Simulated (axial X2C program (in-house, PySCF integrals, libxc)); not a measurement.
# FeC⁻: properties at the nuclei

Aim: properties at the nuclei of FeC⁻, with spin–orbit coupling in the Hamiltonian from the start.

The runs use an in-house X2C program for linear molecules on PySCF integrals; two-component X2C with atomic mean-field terms, Fe dyall-acv3z, C dyall-av3z.

All values are calculated.

## (1) Set-up

Input file task.json:

```json
{"zs": [26, 6], "q": -1, "bas": ["dyall-acv3z", "dyall-av3z"], "r0": 1.76, "levels": ["PBE0", "HF", "r2SCAN", "B3LYP", "PBE"], "nst": 3}
```

Keys: zs atomic numbers; q charge; bas basis sets; r0 starting distance in Å; levels methods (HF also brings MP2); nst determinants followed.

Started as:

```bash
python soeom.py task.json out
```

Nuclei are Gaussian, cores are contracted, and the Gaunt term is on.

## (2) Expectation values, lowest determinant

R = 1.685 Å. State: Ω = 5/2 (excess of +ω over −ω: ω = 5/2).

Output of the PBE0 run:

```text
two-component X2C + atomic mean field  PBE0
basis functions 182  fitting functions 958  grid points 5075
iter        total energy     max residual
   1      -1310.074552717     2.35e-05
   2      -1310.074552726     9.28e-06
converged
one-electron -1912.16528726  Coulomb 614.81509473  exact exchange -14.98831635  xc functional -46.38021414  nuclear repulsion 48.99207413  atomic mean-field constant -0.34790384
```

The highest occupied spinor is 49% Fe s, 20% Fe d, 16% C p.

```csv
level,Eeff magnitude (GV/cm),Ws magnitude Fe (kHz),A∥/gI Fe (MHz),qzz Fe (a.u.),A∥/gI C (MHz),qzz C (a.u.)
PBE0,0.202,0.0455,431,0.87,5.94,-0.30
HF,0.31,0.0564,485,0.31,-23.6,-0.16
r2SCAN,0.284,0.061,403,0.17,4.24,-0.35
B3LYP,0.0789,0.0252,436,0.91,1.32,-0.33
PBE,0.00918,0.0102,398,0.65,7,-0.42
```

Eeff is the effective electric field on the electron dipole moment in this Ω state and Ws the scalar–pseudoscalar constant (defined with the proton number Z and per Ω); A∥ is the parallel hyperfine constant, which follows by multiplying with the nuclear g factor gI = μI/(I μN); qzz is the electric field gradient, eQq0 = 234.96 MHz × Q/barn × qzz. The operators were transformed with the bare-nucleus X2C matrices.

## (3) Expectation values, a higher determinant

R = 1.685 Å. State: Ω = 3/2 (excess of +ω over −ω: ω = 3/2), 0.09 eV above the lowest in the PBE0 search for states (made at or near this distance, with looser thresholds).

Output of the PBE0 run:

```text
two-component X2C + atomic mean field  PBE0
basis functions 182  fitting functions 958  grid points 5075
iter        total energy     max residual
   1      -1310.071298823     3.21e-05
   2      -1310.071298833     1.89e-05
   3      -1310.071298836     1.06e-05
   4      -1310.071298839     2.44e-05
   5      -1310.071298841     7.90e-06
converged
one-electron -1912.14744508  Coulomb 614.79987900  exact exchange -14.98819612  xc functional -46.37970693  nuclear repulsion 48.99207413  atomic mean-field constant -0.34790384
```

The highest occupied spinor is 49% Fe s, 20% Fe d, 16% C p.

```csv
level,Eeff magnitude (GV/cm),Ws magnitude Fe (kHz),A∥/gI Fe (MHz),qzz Fe (a.u.),A∥/gI C (MHz),qzz C (a.u.)
PBE0,0.205,0.0761,374,0.84,-5.11,-0.30
HF,0.378,0.118,258,0.26,43.3,-0.16
r2SCAN,0.271,0.0902,295,0.63,0.51,-0.33
B3LYP,0.0827,0.042,372,0.88,2.5,-0.33
PBE,0.0202,0.0171,413,0.72,-4.23,-0.42
```

## (4) Expectation values, a higher determinant

R = 1.685 Å. State: Ω = 1/2 (excess of +ω over −ω: ω = -1/2, ω = -3/2, ω = 5/2), 0.37 eV above the lowest in the PBE0 search for states (made at or near this distance, with looser thresholds).

Output of the PBE0 run:

```text
two-component X2C + atomic mean field  PBE0
basis functions 182  fitting functions 958  grid points 5075
iter        total energy     max residual
   1      -1310.060798007     4.70e-05
   2      -1310.060798149     3.13e-05
   3      -1310.060798168     3.53e-05
   4      -1310.060798178     2.98e-05
   5      -1310.060798196     1.73e-05
   6      -1310.060798204     7.41e-06
converged
one-electron -1910.62655867  Coulomb 613.22056658  exact exchange -14.96660099  xc functional -46.33237541  nuclear repulsion 48.99207413  atomic mean-field constant -0.34790384
```

The highest occupied spinor is 60% C p, 31% Fe p, 6% Fe d.

```csv
level,Eeff magnitude (GV/cm),Ws magnitude Fe (kHz),A∥/gI Fe (MHz),qzz Fe (a.u.),A∥/gI C (MHz),qzz C (a.u.)
PBE0,0.166,0.267,-29.9,-1.90,-171,-0.15
HF,1.5,1.26,-149,-3.58,-91.8,-0.04
r2SCAN,0.00288,0.124,355,-1.99,-158,-0.26
B3LYP,0.0267,0.104,52.1,-1.99,-182,-0.23
PBE,0.1,0.0145,-55.8,-2.12,-153,-0.32
```

## (5) Outcome

```
                                        quantity                                                        value
                              lowest determinant                      Ω = 5/2 (excess of +ω over −ω: ω = 5/2)
                    Eeff magnitude (GV/cm), PBE0                                                        0.202
                     Ws magnitude Fe (kHz), PBE0                                                       0.0455
                            A∥/gI Fe (MHz), PBE0                                                          431
                             qzz Fe (a.u.), PBE0                                                         0.87
                              higher determinant                      Ω = 3/2 (excess of +ω over −ω: ω = 3/2)
Eeff magnitude (GV/cm), PBE0, higher determinant                                                        0.205
 Ws magnitude Fe (kHz), PBE0, higher determinant                                                       0.0761
        A∥/gI Fe (MHz), PBE0, higher determinant                                                          374
         qzz Fe (a.u.), PBE0, higher determinant                                                         0.84
                              higher determinant  Ω = 1/2 (excess of +ω over −ω: ω = -1/2, ω = -3/2, ω = 5/2)
Eeff magnitude (GV/cm), PBE0, higher determinant                                                        0.166
 Ws magnitude Fe (kHz), PBE0, higher determinant                                                        0.267
        A∥/gI Fe (MHz), PBE0, higher determinant                                                        -29.9
         qzz Fe (a.u.), PBE0, higher determinant                                                        -1.90
```

In words: In the first state, the effective field runs from 0.00918 to 0.31 GV/cm over the mean-field levels, so the levels don't agree on it. The expectation values come from single determinants, which for open shells can mix terms of unlike spin or miss the lowest Ω, so a determinant need not be a state. Eeff is the effective electric field on the electron dipole moment in this Ω state and Ws the scalar–pseudoscalar constant (defined with the proton number Z and per Ω); A∥ is the parallel hyperfine constant, which follows by multiplying with the nuclear g factor gI = μI/(I μN); qzz is the electric field gradient, eQq0 = 234.96 MHz × Q/barn × qzz. The operators were transformed with the bare-nucleus X2C matrices. A second determinant lies within 0.1 eV of the first.

Timing: 3 timed runs behind this (inputs of 2 atoms) needed 4.1 to 5.2 s of wall time each, on one thread of Intel Xeon 6975P-C (Granite Rapids). The hosts were shared with other jobs, which can slow a run.
